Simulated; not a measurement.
# Ga8CuN8: the cost of one run

Computed with an electronic-structure code (DFT PBE+D3(BJ), scalar-relativistic, plane waves, PAW, unless a step's input says otherwise).

2 further runs of the same task are left out: 2 set aside as unsound or not needed. Runs told in other sessions of the task aren't counted.

## Step 1: The system as given

It takes space group F-43m (No. 216, cubic). The conventional cell has a = 4.518 Å, b = 4.518 Å, c = 4.518 Å, α = 90.00°, β = 90.00°, γ = 90.00°. Ga (site symmetry -43m) is surrounded by 4 N at 1.96 Å. Around N (site symmetry -43m) lie 4 Ga at 1.96 Å.

Coordinates:

```
Ga N
1.0
     0.00000    2.25901    2.25901
     2.25901    0.00000    2.25901
     2.25901    2.25901    0.00000
Ga N
1 1
Direct
  0.00000 0.00000 0.00000
  0.75000 0.75000 0.75000
```

It goes back to an entry of the Materials Project.

This cell was relaxed beforehand with the same method: volume 11.53 Å³/atom, gap on the mesh 1.67 eV.

## Step 2: Plan of the scan

Atoms count from 1 in the order of the input.

Cu is moved over the surface cell at a fixed height above a rigid substrate; the origin of the map has the adsorbate above N9; the height is held at 3.10 Å.

The axes are (1) position of Cu17 along the first surface vector, from above N9: 6 values from 0.000 to 0.833, periodic; (2) position of Cu17 along the second surface vector, from above N9: 6 values from 0.000 to 0.833, periodic.

Nothing else is relaxed. Points are written as (first, second).

The two vectors of the plane (Å): (3.195, 0.000, 0.000); (-1.597, 2.767, 0.000).

## Step 3: Point (0/6, 0/6) of the map's two axes

The cell repeats along c, and a dipole correction in the vacuum removes the field between the copies.

Input file input.yaml:

```yaml
crystal:
  lattice:
    - [6.3894493824, 0.0, 0.0]
    - [-3.1947246912, 5.5334254814, 0.0]
    - [0.0, 0.0, 20.8382304314]
  atoms:
    - { symbol: "N", position: [0.0, 0.0, 0.191954879] }
    - { symbol: "N", position: [0.0, 0.5, 0.191954879] }
    - { symbol: "N", position: [0.5, 0.0, 0.191954879] }
    - { symbol: "N", position: [0.5, 0.5, 0.191954879] }
    - { symbol: Ga, position: [0.1666666667, 0.3333333333, 0.2232493043] }
    - { symbol: Ga, position: [0.1666666667, 0.8333333333, 0.2232493043] }
    - { symbol: Ga, position: [0.6666666667, 0.3333333333, 0.2232493043] }
    - { symbol: Ga, position: [0.6666666667, 0.8333333333, 0.2232493043] }
    - { symbol: "N", position: [0.1666666667, 0.3333333333, 0.3569511555] }
    - { symbol: "N", position: [0.1666666667, 0.8333333333, 0.3569511555] }
    - { symbol: "N", position: [0.6666666667, 0.3333333333, 0.3569511555] }
    - { symbol: "N", position: [0.6666666667, 0.8333333333, 0.3569511555] }
    - { symbol: Ga, position: [0.3333333333, 0.1666666667, 0.3535997815] }
    - { symbol: Ga, position: [0.3333333333, 0.6666666667, 0.3535997815] }
    - { symbol: Ga, position: [0.8333333333, 0.1666666667, 0.3535997815] }
    - { symbol: Ga, position: [0.8333333333, 0.6666666667, 0.3535997815] }
    - { symbol: Cu, position: [0.1666666667, 0.3333333333, 0.5057161867], spin: 1.0 }
basis:
  ecutwfc: 420
kpoints:
  mp_grid: { grid: [6, 6, 1] }
hamiltonian:
  xc: pbe
  pseudopotentials: { kind: paw, paw: { folder: soft_1 } }
  dispersion: d3bj
scf:
  occupations: { method: gaussian, width: 0.05 }
output:
  forces: true
  eigenvalues: true
  populations: true
magnetization:
  spin_polarized: true
efield:
  axis: 3
  dipole_correction: true
  ramp_width: 0.04
```

Launch:

```bash
> dft run input.yaml --threads 4 --pin off --max-ram 12288MiB --backend cpu --events-out ev --progress --plain --runs-dir out
```

Q: Estimate wall time and peak memory on 4 threads of Arm Neoverse V1, shared host.

About 61 s, with a peak of 2.1 GiB.
